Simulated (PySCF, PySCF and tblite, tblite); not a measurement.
# C₆H₄ClFS: telling isomers apart by computed NMR, part 2 of 4

PySCF and tblite. Atoms count from 0. The steps go on from the part before.

## 9. Shieldings, isomer B, conformer 1: B97-2/pcSseg-1 in chloroform

Job settings and geometry (Å):

```
{"job": {"xc": "B97-2", "basis": "pcSseg-1", "solvent": "chloroform", "kind": "nmr", "pop": false}, "charge": 0, "multiplicity": 1}
F      1.395875     2.067910    -0.015867
C      0.567874     1.000107    -0.003431
C     -0.792004     1.226238     0.064708
C     -1.649986     0.137483     0.077560
Cl    -3.351376     0.401353     0.163551
C     -1.149744    -1.155647     0.021638
C      0.214063    -1.358644    -0.045851
C      1.100293    -0.285119    -0.059219
S      2.831923    -0.596165    -0.144713
H     -1.162531     2.237536     0.106621
H     -1.824027    -1.996511     0.031324
H      0.612406    -2.360039    -0.089678
H      3.202846     0.681985    -0.124372
```

The program printed:

```text
coarse grid: 13336 points
cycle   1  E = -1189.0614168726  dE =  1.618e+00  |g| = 5.145e-01  |ddm| = 3.969e+00
cycle   2  E = -1189.0224412537  dE =  3.898e-02  |g| = 7.078e-01  |ddm| = 1.039e+00
cycle   3  E = -1189.1121224113  dE = -8.968e-02  |g| = 8.181e-02  |ddm| = 6.256e-01
cycle   4  E = -1189.1135305933  dE = -1.408e-03  |g| = 3.105e-02  |ddm| = 1.012e-01
cycle   5  E = -1189.1137496811  dE = -2.191e-04  |g| = 1.098e-02  |ddm| = 3.701e-02
cycle   6  E = -1189.1137783347  dE = -2.865e-05  |g| = 2.251e-03  |ddm| = 1.260e-02
cycle   7  E = -1189.1137792217  dE = -8.870e-07  |g| = 1.358e-03  |ddm| = 3.816e-03
final grid: 123832 points
cycle   8  E = -1189.1549303361  dE = -6.012e-05  |g| = 9.037e-03  |ddm| = 5.946e-02
cycle   9  E = -1189.1549189578  dE =  1.138e-05  |g| = 1.180e-02  |ddm| = 1.628e-02
cycle  10  E = -1189.1549403922  dE = -2.143e-05  |g| = 1.677e-03  |ddm| = 1.111e-02
cycle  11  E = -1189.1549408925  dE = -5.003e-07  |g| = 5.374e-04  |ddm| = 1.836e-03
cycle  12  E = -1189.1549409577  dE = -6.520e-08  |g| = 1.413e-04  |ddm| = 6.254e-04
cycle  13  E = -1189.1549409628  dE = -5.132e-09  |g| = 3.190e-05  |ddm| = 1.952e-04
cycle  14  E = -1189.1549409630  dE = -2.174e-10  |g| = 1.132e-05  |ddm| = 4.799e-05
converged SCF energy = -1189.1549409630

GIAO shielding tensors (ppm)
atom      isotropic    diamagn.    paramagn.     s11        s22        s33       span
  0 F      295.513     478.017    -182.504    227.165    302.066    357.309    130.144
  1 C       23.235     250.810    -227.575    -53.897     38.693     84.911    138.809
  2 C       65.816     251.705    -185.889     -8.712     55.282    150.879    159.590
  3 C       48.265     256.441    -208.175    -39.499     60.536    123.759    163.258
  4 Cl     721.723    1146.054    -424.330    557.346    598.598   1009.226    451.880
  5 C       57.549     248.960    -191.411    -35.801     49.369    159.079    194.880
  6 C       54.973     251.238    -196.265    -43.057     43.655    164.321    207.379
  7 C       60.238     263.213    -202.975     -6.302     35.099    151.917    158.219
  8 S      576.409    1054.652    -478.243    363.581    584.904    780.743    417.162
  9 H       24.348      29.993      -5.646     19.640     24.355     29.048      9.409
 10 H       24.392      30.095      -5.703     20.031     24.573     28.571      8.540
 11 H       24.229      30.544      -6.316     19.644     24.121     28.921      9.277
 12 H       26.966      28.571      -1.605     18.368     27.681     34.849     16.481
```

It took 47 s on 1 thread of Arm Neoverse N1, shared host.

This run: HOMO -6.35 eV, LUMO -0.86 eV; dipole 0.67 D.

## 10. Single-point energy, isomer B, conformer 1: B3LYP/def2-SVP in chloroform

The job, as its differences from that of step 9:

```diff
@@ -1,2 +1,2 @@
-{"job": {"xc": "B97-2", "basis": "pcSseg-1", "solvent": "chloroform", "kind": "nmr", "pop": false}, "charge": 0, "multiplicity": 1}
+{"job": {"xc": "B3LYP", "basis": "def2-SVP", "solvent": "chloroform", "kind": "sp"}, "charge": 0, "multiplicity": 1}
 F      1.395875     2.067910    -0.015867
```

The program printed:

```text
coarse grid: 13336 points
cycle   1  E = -1188.5948424653  dE =  1.515e+00  |g| = 5.238e-01  |ddm| = 4.991e+00
cycle   2  E = -1188.5486952350  dE =  4.615e-02  |g| = 7.269e-01  |ddm| = 1.247e+00
cycle   3  E = -1188.6495097775  dE = -1.008e-01  |g| = 8.723e-02  |ddm| = 7.223e-01
cycle   4  E = -1188.6512022553  dE = -1.692e-03  |g| = 3.212e-02  |ddm| = 1.300e-01
cycle   5  E = -1188.6514497157  dE = -2.475e-04  |g| = 1.156e-02  |ddm| = 4.693e-02
cycle   6  E = -1188.6514826709  dE = -3.296e-05  |g| = 2.598e-03  |ddm| = 1.639e-02
cycle   7  E = -1188.6514842104  dE = -1.539e-06  |g| = 1.095e-03  |ddm| = 4.362e-03
final grid: 123832 points
cycle   8  E = -1188.7913367685  dE = -2.854e-05  |g| = 6.529e-03  |ddm| = 5.681e-02
cycle   9  E = -1188.7913230849  dE =  1.368e-05  |g| = 1.005e-02  |ddm| = 1.915e-02
cycle  10  E = -1188.7913470616  dE = -2.398e-05  |g| = 8.836e-04  |ddm| = 1.191e-02
cycle  11  E = -1188.7913472460  dE = -1.844e-07  |g| = 2.416e-04  |ddm| = 1.278e-03
cycle  12  E = -1188.7913472593  dE = -1.329e-08  |g| = 1.100e-04  |ddm| = 3.828e-04
cycle  13  E = -1188.7913472618  dE = -2.578e-09  |g| = 1.761e-05  |ddm| = 1.243e-04
cycle  14  E = -1188.7913472619  dE = -7.867e-11  |g| = 4.307e-06  |ddm| = 3.089e-05
converged SCF energy = -1188.7913472619
```

It took 20 s on 1 thread of Arm Neoverse N1, shared host.

Key values: HOMO -6.12 eV, LUMO -0.74 eV; dipole 0.59 D.

## 11. The ensemble, isomer B: properties at B97-2/pcSseg-1 in chloroform

Job settings and geometry (Å):

```
{"job": {"study": "conf", "smiles": "Fc1cc(Cl)ccc1S", "search": {"seed": 5062, "n_embed": 60, "ff_keep": 14, "window": 2.5, "nmax": 3, "temps": [250, 298.15, 350], "t_ref": 298.15, "order": 0.0005}, "level": {"nmr": {"xc": "B97-2", "basis": "pcSseg-1", "solvent": "chloroform"}, "sp": {"xc": "B3LYP", "basis": "def2-SVP", "solvent": "chloroform"}}, "kind": "conf"}, "charge": 0, "multiplicity": 1}
F      1.395875     2.067910    -0.015867
C      0.567874     1.000107    -0.003431
C     -0.792004     1.226238     0.064708
C     -1.649986     0.137483     0.077560
Cl    -3.351376     0.401353     0.163551
C     -1.149744    -1.155647     0.021638
C      0.214063    -1.358644    -0.045851
C      1.100293    -0.285119    -0.059219
S      2.831923    -0.596165    -0.144713
H     -1.162531     2.237536     0.106621
H     -1.824027    -1.996511     0.031324
H      0.612406    -2.360039    -0.089678
H      3.202846     0.681985    -0.124372
```

The program printed:

```text
conformer  sym    E(xTB)   E(DFT)   G(298.15 K)  weight  dipole/D
    1     Cs      0.000    0.000    0.000   1.0000    0.586

mean shielding (ppm) by class
class atoms           250 K   298.15 K      350 K
  0 F  0            295.513    295.513    295.513
  1 C  1             23.235     23.235     23.235
  2 C  2             65.816     65.816     65.816
  3 C  3             48.265     48.265     48.265
  4 Cl 4            721.723    721.723    721.723
  5 C  5             57.549     57.549     57.549
  6 C  6             54.973     54.973     54.973
  7 C  7             60.238     60.238     60.238
  8 S  8            576.409    576.409    576.409
  9 H  9             24.348     24.348     24.348
 10 H  10            24.392     24.392     24.392
 11 H  11            24.229     24.229     24.229
 12 H  12            26.966     26.966     26.966
```

The search (ETKDG, MMFF94s, GFN2-xTB) embedded 60 structures, kept 1 distinct ones after the force field and 1 after xTB; 1 was carried on (window 2.5 kcal/mol at the search's own energies). Energies: B3LYP/def2-SVP in chloroform with D3(BJ).

Conformer by conformer (298 K):

```tsv
no.	group	mirror pair	ΔE xTB	ΔE DFT	ΔG	weight (%)	μ (D)	C1–C7–S8–H12 (°)	A, B, C (GHz)
1	Cs	no	0.00	0.00	0.00	100.0	0.59	0	2.88, 0.65, 0.53
```

Energies in kcal/mol. ΔG holds xTB vibrations and rotation, symmetry numbers and mirror pairs.

Shifts against references run at the same level (¹H TMS 31.80, ¹³C TMS 186.8 ppm of shielding), by class of atoms, at 298 K:

```tsv
atoms	environment	average
C1	aromatic carbon bearing fluorine	163.6
C3	aromatic carbon bearing chlorine	138.6
C6	aromatic CH	131.9
C5	aromatic CH	129.3
C7	aromatic carbon bearing sulfur	126.6
C2	aromatic CH	121.0
H11	hydrogen on an aromatic CH	7.57
H9	hydrogen on an aromatic CH	7.46
H10	hydrogen on an aromatic CH	7.41
H12	hydrogen on a thiol sulfur	4.84
F0	aryl fluorine	295.5 (σ)
Cl4	chlorine bonded to C	722 (σ)
S8	thiol sulfur	576 (σ)
```

Effective distances for nuclear Overhauser effects, ⟨r⁻⁶⟩^(−1/6) over all pairs of two classes (Å): H10···H11 2.47; H11···H12 4.00.

## 12. GFN2-xTB relaxation, isomer C, conformer 1

Job settings and geometry (Å):

```
{"job": {"xc": "GFN2-xTB", "basis": "xTB", "kind": "relax"}, "charge": 0, "multiplicity": 1}
F     -2.229800    -1.896800     0.584100
C     -1.311400    -0.972600     0.285300
C     -1.691700     0.276600    -0.141400
C     -0.731700     1.242800    -0.455300
C      0.626000     0.921800    -0.298600
Cl     1.768400     2.157500    -0.701900
C      1.024200    -0.347300     0.135700
S      2.737100    -0.834600     0.353900
C      0.044000    -1.303500     0.440500
H     -2.761700     0.506300    -0.244600
H     -1.040600     2.218400    -0.792900
H      3.264900     0.326000    -0.034600
H      0.297900    -2.294200     0.796300
```

The program printed:

```text
step      E/eV     max force
  0    -745.76095    1.360
  1    -745.79927    0.625
  2    -745.81380    0.356
  3    -745.82328    0.183
  4    -745.82587    0.127
  5    -745.82724    0.113
  6    -745.82818    0.097
  7    -745.82935    0.096
  8    -745.83025    0.094
  9    -745.83066    0.038
 10    -745.83066    0.038
 11    -745.83075    0.031
 12    -745.83088    0.031
 13    -745.83095    0.029
 14    -745.83109    0.022
 15    -745.83115    0.018
 16    -745.83118    0.015
 17    -745.83122    0.019
 18    -745.83127    0.022
 19    -745.83130    0.016
 20    -745.83132    0.011
 21    -745.83134    0.008
 22    -745.83134    0.007
 23    -745.83135    0.004
 24    -745.83135    0.004
```

Gain 0.070 eV; displacement 0.03 Å root mean square.

## 13. Shieldings, isomer C, conformer 1: B97-2/pcSseg-1 in chloroform

Job settings and geometry (Å):

```
{"job": {"xc": "B97-2", "basis": "pcSseg-1", "solvent": "chloroform", "kind": "nmr", "pop": false}, "charge": 0, "multiplicity": 1}
F     -2.223389    -1.892802     0.585168
C     -1.292809    -0.967309     0.292741
C     -1.696887     0.282016    -0.146083
C     -0.724880     1.219614    -0.442313
C      0.619171     0.913418    -0.302817
Cl     1.782580     2.139885    -0.694384
C      1.017867    -0.349608     0.141051
S      2.695238    -0.826060     0.348313
C      0.039552    -1.293976     0.439325
H     -2.744866     0.508555    -0.250969
H     -1.009213     2.201535    -0.786195
H      3.208335     0.340618    -0.040227
H      0.324913    -2.275400     0.782947
```

The program printed:

```text
coarse grid: 13336 points
cycle   1  E = -1189.0627865801  dE =  1.629e+00  |g| = 5.098e-01  |ddm| = 3.969e+00
cycle   2  E = -1189.0335664903  dE =  2.922e-02  |g| = 6.739e-01  |ddm| = 1.061e+00
cycle   3  E = -1189.1114680037  dE = -7.790e-02  |g| = 7.813e-02  |ddm| = 6.430e-01
cycle   4  E = -1189.1126201530  dE = -1.152e-03  |g| = 3.471e-02  |ddm| = 1.163e-01
cycle   5  E = -1189.1128991302  dE = -2.790e-04  |g| = 1.295e-02  |ddm| = 5.056e-02
cycle   6  E = -1189.1129381788  dE = -3.905e-05  |g| = 2.857e-03  |ddm| = 1.409e-02
cycle   7  E = -1189.1129398804  dE = -1.702e-06  |g| = 1.216e-03  |ddm| = 3.813e-03
final grid: 123832 points
cycle   8  E = -1189.1533178442  dE = -5.315e-05  |g| = 8.730e-03  |ddm| = 5.234e-02
cycle   9  E = -1189.1533080751  dE =  9.769e-06  |g| = 1.097e-02  |ddm| = 1.619e-02
cycle  10  E = -1189.1533271389  dE = -1.906e-05  |g| = 1.655e-03  |ddm| = 1.154e-02
cycle  11  E = -1189.1533276918  dE = -5.529e-07  |g| = 5.496e-04  |ddm| = 2.486e-03
cycle  12  E = -1189.1533277622  dE = -7.042e-08  |g| = 1.312e-04  |ddm| = 6.856e-04
cycle  13  E = -1189.1533277660  dE = -3.861e-09  |g| = 2.997e-05  |ddm| = 1.431e-04
cycle  14  E = -1189.1533277662  dE = -1.958e-10  |g| = 8.544e-06  |ddm| = 4.003e-05
converged SCF energy = -1189.1533277662

GIAO shielding tensors (ppm)
atom      isotropic    diamagn.    paramagn.     s11        s22        s33       span
  0 F      294.545     477.945    -183.400    217.837    302.445    363.351    145.515
  1 C       18.257     252.817    -234.560    -62.964     33.753     83.980    146.943
  2 C       70.255     255.806    -185.551     -7.693     53.900    164.558    172.252
  3 C       51.603     250.790    -199.188    -42.394     41.152    156.051    198.446
  4 C       54.707     254.509    -199.802    -31.285     82.051    113.355    144.640
  5 Cl     728.637    1147.967    -419.331    562.737    658.641    964.531    401.794
  6 C       45.058     259.286    -214.228    -30.702     21.819    144.057    174.758
  7 S      530.987    1054.850    -523.863    323.133    507.435    762.392    439.259
  8 C       69.318     252.637    -183.319     -8.652     58.051    158.555    167.208
  9 H       24.695      29.390      -4.695     20.988     26.152     26.946      5.958
 10 H       24.079      30.439      -6.361     19.294     24.014     28.929      9.635
 11 H       26.179      29.447      -3.268     16.820     28.280     33.438     16.618
 12 H       24.400      30.229      -5.829     19.378     24.302     29.521     10.143
```

Run time: 47 s. Hardware: 1 thread of Arm Neoverse N1, shared host.

In short: HOMO -6.50 eV, LUMO -0.86 eV; dipole 1.29 D.

## 14. Single-point energy, isomer C, conformer 1: B3LYP/def2-SVP in chloroform

The job, as its differences from that of step 13:

```diff
@@ -1,2 +1,2 @@
-{"job": {"xc": "B97-2", "basis": "pcSseg-1", "solvent": "chloroform", "kind": "nmr", "pop": false}, "charge": 0, "multiplicity": 1}
+{"job": {"xc": "B3LYP", "basis": "def2-SVP", "solvent": "chloroform", "kind": "sp"}, "charge": 0, "multiplicity": 1}
 F     -2.223389    -1.892802     0.585168
```

The program printed:

```text
coarse grid: 13336 points
cycle   1  E = -1188.5970340492  dE =  1.526e+00  |g| = 5.225e-01  |ddm| = 4.950e+00
cycle   2  E = -1188.5620887721  dE =  3.495e-02  |g| = 6.954e-01  |ddm| = 1.316e+00
cycle   3  E = -1188.6503078111  dE = -8.822e-02  |g| = 8.112e-02  |ddm| = 7.708e-01
cycle   4  E = -1188.6516114610  dE = -1.304e-03  |g| = 3.454e-02  |ddm| = 1.318e-01
cycle   5  E = -1188.6518935936  dE = -2.821e-04  |g| = 1.296e-02  |ddm| = 5.461e-02
cycle   6  E = -1188.6519346926  dE = -4.110e-05  |g| = 3.368e-03  |ddm| = 1.700e-02
cycle   7  E = -1188.6519374717  dE = -2.779e-06  |g| = 9.263e-04  |ddm| = 4.663e-03
final grid: 123832 points
cycle   8  E = -1188.7904918011  dE = -2.438e-05  |g| = 6.092e-03  |ddm| = 3.375e-02
cycle   9  E = -1188.7904821138  dE =  9.687e-06  |g| = 9.085e-03  |ddm| = 1.575e-02
cycle  10  E = -1188.7905006337  dE = -1.852e-05  |g| = 6.514e-04  |ddm| = 9.972e-03
cycle  11  E = -1188.7905007093  dE = -7.556e-08  |g| = 1.337e-04  |ddm| = 8.032e-04
cycle  12  E = -1188.7905007129  dE = -3.680e-09  |g| = 4.694e-05  |ddm| = 2.240e-04
cycle  13  E = -1188.7905007134  dE = -4.677e-10  |g| = 2.287e-05  |ddm| = 8.654e-05
converged SCF energy = -1188.7905007134
```

It took 18 s on 1 thread of Arm Neoverse N1, shared host.

This run: HOMO -6.27 eV, LUMO -0.76 eV; dipole 1.28 D.

## 15. Averages, isomer C: properties at B97-2/pcSseg-1 in chloroform

Job settings and geometry (Å):

```
{"job": {"study": "conf", "smiles": "Fc1ccc(Cl)c(S)c1", "search": {"seed": 5062, "n_embed": 60, "ff_keep": 14, "window": 2.5, "nmax": 3, "temps": [250, 298.15, 350], "t_ref": 298.15, "order": 0.0005}, "level": {"nmr": {"xc": "B97-2", "basis": "pcSseg-1", "solvent": "chloroform"}, "sp": {"xc": "B3LYP", "basis": "def2-SVP", "solvent": "chloroform"}}, "kind": "conf"}, "charge": 0, "multiplicity": 1}
F     -2.223389    -1.892802     0.585168
C     -1.292809    -0.967309     0.292741
C     -1.696887     0.282016    -0.146083
C     -0.724880     1.219614    -0.442313
C      0.619171     0.913418    -0.302817
Cl     1.782580     2.139885    -0.694384
C      1.017867    -0.349608     0.141051
S      2.695238    -0.826060     0.348313
C      0.039552    -1.293976     0.439325
H     -2.744866     0.508555    -0.250969
H     -1.009213     2.201535    -0.786195
H      3.208335     0.340618    -0.040227
H      0.324913    -2.275400     0.782947
```

The program printed:

```text
conformer  sym    E(xTB)   E(DFT)   G(298.15 K)  weight  dipole/D
    1     Cs      0.000    0.000    0.000   1.0000    1.277

mean shielding (ppm) by class
class atoms           250 K   298.15 K      350 K
  0 F  0            294.545    294.545    294.545
  1 C  1             18.256     18.256     18.256
  2 C  2             70.255     70.255     70.255
  3 C  3             51.603     51.603     51.603
  4 C  4             54.707     54.707     54.707
  5 Cl 5            728.637    728.637    728.637
  6 C  6             45.058     45.058     45.058
  7 S  7            530.987    530.987    530.987
  8 C  8             69.318     69.318     69.318
  9 H  9             24.695     24.695     24.695
 10 H  10            24.079     24.079     24.079
 11 H  11            26.179     26.179     26.179
 12 H  12              24.4       24.4       24.4
```

The search (ETKDG, MMFF94s, GFN2-xTB) embedded 60 structures, kept 1 distinct ones after the force field and 1 after xTB; 1 was carried on (window 2.5 kcal/mol at the search's own energies). Energies: B3LYP/def2-SVP in chloroform with D3(BJ).

Conformer by conformer (298 K):

```tsv
no.	group	mirror pair	ΔE xTB	ΔE DFT	ΔG	weight (%)	μ (D)	C4–C6–S7–H11 (°)	A, B, C (GHz)
1	Cs	no	0.00	0.00	0.00	100.0	1.28	0	1.86, 0.87, 0.59
```

Energies in kcal/mol. ΔG holds xTB vibrations and rotation, symmetry numbers and mirror pairs.

Shifts against references run at the same level (¹H TMS 31.80, ¹³C TMS 186.8 ppm of shielding), by class of atoms, at 298 K:

```tsv
atoms	environment	average
C1	aromatic carbon bearing fluorine	168.6
C6	aromatic carbon bearing sulfur	141.8
C3	aromatic CH	135.2
C4	aromatic carbon bearing chlorine	132.1
C8	aromatic CH	117.5
C2	aromatic CH	116.6
H10	hydrogen on an aromatic CH	7.72
H12	hydrogen on an aromatic CH	7.40
H9	hydrogen on an aromatic CH	7.11
H11	hydrogen on a thiol sulfur	5.62
F0	aryl fluorine	294.5 (σ)
Cl5	chlorine bonded to C	729 (σ)
S7	thiol sulfur	531 (σ)
```

Effective distances for nuclear Overhauser effects, ⟨r⁻⁶⟩^(−1/6) over all pairs of two classes (Å): H9···H10 2.48; H11···H12 3.98.

## 16. GFN2-xTB relaxation, isomer D, conformer 1

Job settings and geometry (Å):

```
{"job": {"xc": "GFN2-xTB", "basis": "xTB", "kind": "relax"}, "charge": 0, "multiplicity": 1}
C     -2.410500    -0.116700     1.154700
C     -1.679600    -0.189800     0.035800
C     -0.246400    -0.042100     0.003900
C      0.547500    -0.108000    -1.140000
C      1.917500     0.083100    -0.833600
F      2.871300     0.053900    -1.780900
C      2.148300     0.312000     0.479700
Cl     3.660300     0.600900     1.255700
S      0.729100     0.278700     1.395800
H     -2.016300     0.079000     2.146400
H     -3.498700    -0.247700     1.095800
H     -2.187100    -0.396400    -0.894500
H      0.160200    -0.306500    -2.115600
```

The program printed:

```text
step      E/eV     max force
  0    -744.64362    1.363
  1    -744.70073    0.711
  2    -744.71302    0.255
  3    -744.71637    0.176
  4    -744.71987    0.152
  5    -744.72200    0.152
  6    -744.72411    0.138
  7    -744.72568    0.110
  8    -744.72662    0.071
  9    -744.72719    0.060
 10    -744.72752    0.037
 11    -744.72752    0.037
 12    -744.72763    0.038
 13    -744.72778    0.026
 14    -744.72785    0.024
 15    -744.72796    0.026
 16    -744.72802    0.021
 17    -744.72805    0.017
 18    -744.72807    0.014
 19    -744.72809    0.015
 20    -744.72811    0.016
 21    -744.72813    0.011
 22    -744.72815    0.009
 23    -744.72816    0.009
 24    -744.72817    0.010
 25    -744.72818    0.010
 26    -744.72819    0.010
 27    -744.72820    0.009
 28    -744.72821    0.013
 29    -744.72822    0.012
 30    -744.72823    0.009
 31    -744.72824    0.007
 32    -744.72825    0.006
 33    -744.72825    0.006
 34    -744.72826    0.004
```

Gain 0.085 eV; displacement 0.03 Å root mean square.

GFN2-xTB relaxation, isomer D, conformer 2:

Job settings and geometry (Å):

```
{"job": {"xc": "GFN2-xTB", "basis": "xTB", "kind": "relax"}, "charge": 0, "multiplicity": 1}
C     -2.516700    -0.010200     0.392400
C     -1.514300    -0.845500     0.158800
C     -0.153300    -0.414200     0.017100
C      0.397300     0.867300     0.040800
C      1.797800     0.835700    -0.148400
F      2.548100     1.944800    -0.165800
C      2.286100    -0.419000    -0.345900
Cl     3.919700    -0.880000    -0.616500
S      1.076500    -1.600900    -0.273200
H     -2.408800     1.065900     0.479100
H     -3.538000    -0.394200     0.502600
H     -1.727900    -1.918600     0.103300
H     -0.171000     1.769400     0.224700
```

The program printed:

```text
step      E/eV     max force
  0    -744.61872    1.100
  1    -744.66008    0.780
  2    -744.67273    0.352
  3    -744.67946    0.247
  4    -744.68507    0.207
  5    -744.68794    0.146
  6    -744.68990    0.098
  7    -744.69081    0.077
  8    -744.69130    0.069
  9    -744.69165    0.049
 10    -744.69191    0.039
 11    -744.69191    0.039
 12    -744.69200    0.028
 13    -744.69212    0.030
 14    -744.69217    0.030
 15    -744.69227    0.022
 16    -744.69233    0.026
 17    -744.69238    0.021
 18    -744.69241    0.012
 19    -744.69243    0.011
 20    -744.69243    0.008
 21    -744.69244    0.006
 22    -744.69244    0.005
 23    -744.69245    0.004
```

The energy fell by 0.074 eV, and the atoms moved 0.03 Å (root mean square).

(Part 2 of 4 ends here.)
